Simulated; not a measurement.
# Mo2Ru3: properties of a relaxed candidate, part 3 of 3

Aim: for this structure of Mo2Ru3, see whether it has a gap, which orbitals make up the states near it and how charge is shared, tighten the relaxation and test it by its phonons.

DFT PBE, scalar-relativistic, plane waves, PAW.

### Step 4. Phonons on a q mesh

input.yaml

```yaml
crystal:
  lattice:
    - [2.7665605024, -2.89e-08, 0.0]
    - [-1.3832802262, 2.3959116907, 0.0]
    - [0.0, 0.0, 22.0162079668]
  atoms:
    - { symbol: Mo, position: [0.3333333333, 0.6666666667, 0.648811912] }
    - { symbol: Mo, position: [0.3333333333, 0.6666666667, 0.851188088] }
    - { symbol: Mo, position: [0.6666666667, 0.3333333333, 0.148811912] }
    - { symbol: Mo, position: [0.6666666667, 0.3333333333, 0.351188088] }
    - { symbol: Ru, position: [0.3333333333, 0.6666666667, 0.0494858103] }
    - { symbol: Ru, position: [0.3333333333, 0.6666666667, 0.25] }
    - { symbol: Ru, position: [0.3333333333, 0.6666666667, 0.4505141897] }
    - { symbol: Ru, position: [0.6666666667, 0.3333333333, 0.75] }
    - { symbol: Ru, position: [0.6666666667, 0.3333333333, 0.9505141897] }
    - { symbol: Ru, position: [0.6666666667, 0.3333333333, 0.5494858103] }
basis:
  ecutwfc: 420
kpoints:
  mp_grid: { grid: [18, 18, 2] }
hamiltonian:
  xc: pbe
scf:
  occupations: { method: fermi_dirac, width: 0.15 }
output:
  eigenvalues: true
phonons:
  method: dfpt
  eigenvectors: true
  qmesh: [3, 3, 1]
  temperatures: { t_max: 1000, t_step: 100 }
  qpath:
    path:
      - [[0.0, 0.0, 0.0], [0.5, 0.0, 0.0], [0.33333333, 0.33333333, 0.0], [0.0, 0.0, 0.0], [0.0, 0.0, 0.5], [0.5, 0.0, 0.5], [0.33333333, 0.33333333, 0.5], [0.0, 0.0, 0.5]]
      - [[0.5, 0.0, 0.5], [0.5, 0.0, 0.0]]
      - [[0.33333333, 0.33333333, 0.5], [0.33333333, 0.33333333, 0.0]]
    npoints: 8
```

On the command line:

```sh
$ dft run input.yaml --threads 4 --pin off --max-ram 8192MiB --backend cpu --events-out ev --progress --plain --runs-dir out
```

Output:

```text
Warning: RAYON_NUM_THREADS=4 ignored (pool sized by the plan → 4); use --threads N
band count auto-derived: 95 (N_el = 152.0; filled up to band 76; 92 by the electrons, moments and atoms)
Engine: dft, x86_64-unknown-linux-gnu
Pseudopotentials: kind: paw
Pseudopotential: Mo, paw, valence charge 14, recommended cutoff 420 eV (normal), Mo.paw
Pseudopotential: Ru, paw, valence charge 16, recommended cutoff 420 eV (normal), Ru.paw
Functional definition: PBE
  parameter kappa = 0.804
  parameter beta = 0.06672455060314922
  exchange = pbe_x(kappa = kappa, mu = beta*pi^2/3)
  correlation = pbe_c(beta = beta)
Crystal: 10 atoms, lattice volume = 145.933 Å³
Basis set: ecut = 420 eV, 2845 PW (Γ), exchange–correlation on 40×40×300 points (8 copies of the dense FFT grid, shifted against one another)
Bands: 95, of which v1, the nominal top of the filled ones, is band 76 counted from 1 (75 counted from 0)
Symmetry: 24 space group operations
k-points: 74 of 648
Non-local potential: Mo, projectors of the file, l = 0: 3, l = 1: 2, l = 2: 2, l = 3: 1
Non-local potential: Ru, projectors of the file, l = 0: 3, l = 1: 2, l = 2: 2, l = 3: 1
PAW form: soft (Blöchl's): semilocal exchange-correlation on the pseudo side does not see the compensation charge
PAW one-centre angular grid: Mo, 590 points (default); XC on 64 Gauss nodes
PAW one-centre angular grid: Ru, 590 points (default); XC on 64 Gauss nodes
Initial density: superposition of atomic densities (neutral atoms: chi_scale 0, normalization atom), corrected by the library's trained network
Initial wavefunctions: pseudopotential atomic-orbital guess
Functional: x = pbe(κ = 0.804, μ = 0.2195149727645171), c = pbe(β = 0.06672455060314922)
SCF iter   1: F=—  HF=-55096.058307 eV  |F-HF|=—  |Δ(HF+E_count)|=         —  Δρ=9.47e-3  dr2=2.14e-1  ethr=1.77e-3  ⟨swp⟩=4.9  Hψ=22009  notcnv=0  defer=4
preconditioner: auto → Kerker (q_TF=auto, 2.747 Å⁻¹)  [metal: Δε(μ)=0.002 eV  Ē_g=4.942 eV  σ=0.150 eV  W_gap=0.00  n_scr=48 (ndim 8)  ℏωp=26.1 eV  f_vac=0.000  D(μ)=9.20/eV (n_scr^D=112)]
SCF iter   2: F=—  HF=-55096.053674 eV  |F-HF|=—  |Δ(HF+E_count)|=   4.63e-3  Δρ=5.29e-3  dr2=7.38e-2  ethr=1.41e-4  ⟨swp⟩=1.0  Hψ=8142  notcnv=0  defer=3
SCF iter   3: F=—  HF=-55096.050493 eV  |F-HF|=—  |Δ(HF+E_count)|=   3.18e-3  Δρ=6.86e-4  dr2=8.84e-4  ethr=4.85e-5  ⟨swp⟩=1.1  Hψ=7019  notcnv=0  defer=3
SCF iter   4: F=—  HF=-55096.050457 eV  |F-HF|=—  |Δ(HF+E_count)|=   3.66e-5  Δρ=1.45e-4  dr2=2.64e-5  ethr=5.82e-7  ⟨swp⟩=2.4  Hψ=11952  notcnv=0  defer=3
SCF iter   5: F=—  HF=-55096.050456 eV  |F-HF|=—  |Δ(HF+E_count)|=   7.38e-7  Δρ=4.37e-5  dr2=7.33e-6  ethr=1.73e-8  ⟨swp⟩=2.0  Hψ=10110  notcnv=0  defer=3
SCF iter   6: F=—  HF=-55096.050446 eV  |F-HF|=—  |Δ(HF+E_count)|=   9.79e-6  Δρ=1.12e-5  dr2=1.69e-7  ethr=4.82e-9  ⟨swp⟩=1.0  Hψ=7018  notcnv=0  defer=3
SCF iter   7: F=—  HF=-55096.050446 eV  |F-HF|=—  |Δ(HF+E_count)|=   8.07e-9  Δρ=2.18e-6  dr2=1.92e-8  ethr=1.11e-10  ⟨swp⟩=2.1  Hψ=12602  notcnv=0  defer=3
SCF iter   8: F=—  HF=-55096.050446 eV  |F-HF|=—  |Δ(HF+E_count)|=  8.80e-10  Δρ=4.83e-7  dr2=1.44e-9  ethr=1.26e-11  ⟨swp⟩=1.0  Hψ=7014  notcnv=0  defer=3
SCF iter   9: F=—  HF=-55096.050446 eV  |F-HF|=—  |Δ(HF+E_count)|=  1.46e-11  Δρ=1.04e-7  dr2=4.07e-11  ethr=1.00e-12  ⟨swp⟩=1.0  Hψ=7017  notcnv=0  defer=3
SCF iter  10: F=-55096.050446 eV  HF=-55096.050446 eV  |F-HF|=7.28e-12  |Δ(HF+E_count)|=    0.00e0  Δρ=2.13e-8  dr2=7.01e-13  ethr=1.00e-12  ⟨swp⟩=6.2  Hψ=26517  notcnv=0
SCF 1 converged in 10 iterations: F = -55096.050446 eV  dr2 = 7.01e-13
phonons: the bands overlap, so this run is a metal and interpolates without the dipole-dipole term. If the crystal is really an insulator or semiconductor, its LO-TO splitting is missing
NSCF: frozen V_eff on 74 k-points
NSCF: frozen V_eff on 182 k-points
DFPT response loops at q = (0, 0, 0) (fractional): preconditioner auto → Kerker (q_TF=auto, 2.747 Å⁻¹) (partly filled bands, converged f_vac=0.000); β = 1.00, the filter's whole step (`scf.mixing.beta` (0.50) is not read by the response loops under this deck's `scf.mixing.preconditioner`; to damp them name `kerker` or `kerker_dos`, under which they read `scf.mixing.beta`, and type it under 1.00, their step now; both keys bind the ground state too); Broyden in place of MSR1
NSCF: frozen V_eff on 684 k-points
DFPT response loops at q = (0, 0.3333333333333333, 0) (fractional): mixed as the last ones told, above
phonons.qmesh, q = [0.0000, 0.3333, 0.0000]: its response loops start from zero, take more passes and end by a threshold: the memory limit or budget leaves too little room for the subspace of the ground state's own states beside the solves, or none could be made (phonons.method)
```

Wall time 42 min (4 threads of Intel Xeon Platinum 8259CL at 2.50GHz (Skylake/Cascade Lake), shared host).

It was stopped at the time limit.

### Step 5. Phonons at the zone centre

Changes to input.yaml since step 4:

```diff
@@ -29,9 +29 @@
   eigenvectors: true
-  qmesh: [3, 3, 1]
-  temperatures: { t_max: 1000, t_step: 100 }
-  qpath:
-    path:
-      - [[0.0, 0.0, 0.0], [0.5, 0.0, 0.0], [0.33333333, 0.33333333, 0.0], [0.0, 0.0, 0.0], [0.0, 0.0, 0.5], [0.5, 0.0, 0.5], [0.33333333, 0.33333333, 0.5], [0.0, 0.0, 0.5]]
-      - [[0.5, 0.0, 0.5], [0.5, 0.0, 0.0]]
-      - [[0.33333333, 0.33333333, 0.5], [0.33333333, 0.33333333, 0.0]]
-    npoints: 8
```

On the command line:

```sh
$ dft run input.yaml --threads 4 --pin off --max-ram 8192MiB --backend cpu --events-out ev --progress --plain --runs-dir out
```

Output:

```text
Warning: RAYON_NUM_THREADS=4 ignored (pool sized by the plan → 4); use --threads N
band count auto-derived: 95 (N_el = 152.0; filled up to band 76; 92 by the electrons, moments and atoms)
[... 9 set-up lines as earlier in the session ...]
Crystal: 10 atoms, lattice volume = 145.933 Å³
Basis set: ecut = 420 eV, 2845 PW (Γ), exchange–correlation on 40×40×300 points (8 copies of the dense FFT grid, shifted against one another)
Bands: 95, of which v1, the nominal top of the filled ones, is band 76 counted from 1 (75 counted from 0)
[... 1 set-up line as earlier in the session ...]
k-points: 182 of 648 (irreducible under 2 space group operations, time reversal used)
[... 8 set-up lines as earlier in the session ...]
SCF iter   1: F=—  HF=-55096.058233 eV  |F-HF|=—  |Δ(HF+E_count)|=         —  Δρ=9.47e-3  dr2=2.14e-1  ethr=1.77e-3  ⟨swp⟩=5.0  Hψ=54214  notcnv=0  defer=10
preconditioner: auto → Kerker (q_TF=auto, 2.747 Å⁻¹)  [metal: Δε(μ)=0.002 eV  Ē_g=4.942 eV  σ=0.150 eV  W_gap=0.00  n_scr=48 (ndim 8)  ℏωp=26.1 eV  f_vac=0.000  D(μ)=9.20/eV (n_scr^D=112)]
SCF iter   2: F=—  HF=-55096.053667 eV  |F-HF|=—  |Δ(HF+E_count)|=   4.57e-3  Δρ=5.29e-3  dr2=7.38e-2  ethr=1.41e-4  ⟨swp⟩=1.0  Hψ=20027  notcnv=0  defer=8
SCF iter   3: F=—  HF=-55096.050496 eV  |F-HF|=—  |Δ(HF+E_count)|=   3.17e-3  Δρ=6.85e-4  dr2=8.87e-4  ethr=4.85e-5  ⟨swp⟩=1.1  Hψ=17259  notcnv=0  defer=8
SCF iter   4: F=—  HF=-55096.050457 eV  |F-HF|=—  |Δ(HF+E_count)|=   3.87e-5  Δρ=1.44e-4  dr2=2.64e-5  ethr=5.84e-7  ⟨swp⟩=2.4  Hψ=29131  notcnv=0  defer=8
SCF iter   5: F=—  HF=-55096.050458 eV  |F-HF|=—  |Δ(HF+E_count)|=   2.92e-7  Δρ=4.35e-5  dr2=7.27e-6  ethr=1.74e-8  ⟨swp⟩=2.0  Hψ=24553  notcnv=0  defer=8
SCF iter   6: F=—  HF=-55096.050446 eV  |F-HF|=—  |Δ(HF+E_count)|=   1.12e-5  Δρ=1.13e-5  dr2=1.70e-7  ethr=4.78e-9  ⟨swp⟩=1.0  Hψ=17259  notcnv=0  defer=8
SCF iter   7: F=—  HF=-55096.050446 eV  |F-HF|=—  |Δ(HF+E_count)|=   7.23e-9  Δρ=2.17e-6  dr2=1.94e-8  ethr=1.12e-10  ⟨swp⟩=2.1  Hψ=30879  notcnv=0  defer=8
SCF iter   8: F=—  HF=-55096.050446 eV  |F-HF|=—  |Δ(HF+E_count)|=  8.80e-10  Δρ=4.82e-7  dr2=1.44e-9  ethr=1.27e-11  ⟨swp⟩=1.0  Hψ=17255  notcnv=0  defer=8
SCF iter   9: F=—  HF=-55096.050446 eV  |F-HF|=—  |Δ(HF+E_count)|=    0.00e0  Δρ=1.03e-7  dr2=4.09e-11  ethr=1.00e-12  ⟨swp⟩=1.0  Hψ=17250  notcnv=0  defer=8
SCF iter  10: F=-55096.050446 eV  HF=-55096.050446 eV  |F-HF|=0.00e0  |Δ(HF+E_count)|=    0.00e0  Δρ=2.11e-8  dr2=6.79e-13  ethr=1.00e-12  ⟨swp⟩=6.2  Hψ=65343  notcnv=0
SCF 1 converged in 10 iterations: F = -55096.050446 eV  dr2 = 6.79e-13
DFPT response loops at Γ: preconditioner auto → Kerker (q_TF=auto, 2.747 Å⁻¹) (partly filled bands, converged f_vac=0.000); β = 1.00, the filter's whole step (`scf.mixing.beta` (0.50) is not read by the response loops under this deck's `scf.mixing.preconditioner`; to damp them name `kerker` or `kerker_dos`, under which they read `scf.mixing.beta`, and type it under 1.00, their step now; both keys bind the ground state too); Broyden in place of MSR1
the response loops of the zone centre start from zero, take more passes and end by a threshold: the memory limit or budget leaves too little room for the subspace of the ground state's own states beside the solves, or none could be made (phonons.method)
```

Run time: 14 min. Hardware: 4 threads of Intel Xeon Platinum 8259CL at 2.50GHz (Skylake/Cascade Lake), shared host.

The run hit its time limit, so its numbers aren't used.

### Step 6. Summary of results

This closing draws on all 3 parts.

```
                 quantity                          value
                      gap                   none (metal)
states at the Fermi level           7.87 per eV per cell
            Bader charges  Mo +0.43, Ru -0.41 to -0.22 e
```

In words: Bands cross the Fermi level: a metal at this level of theory. Of the projected weight within 0.25 eV of the Fermi level, the largest part is Ru 4d (55 %) and Mo 4d (38 %). Bader charges go up to 0.4 e.
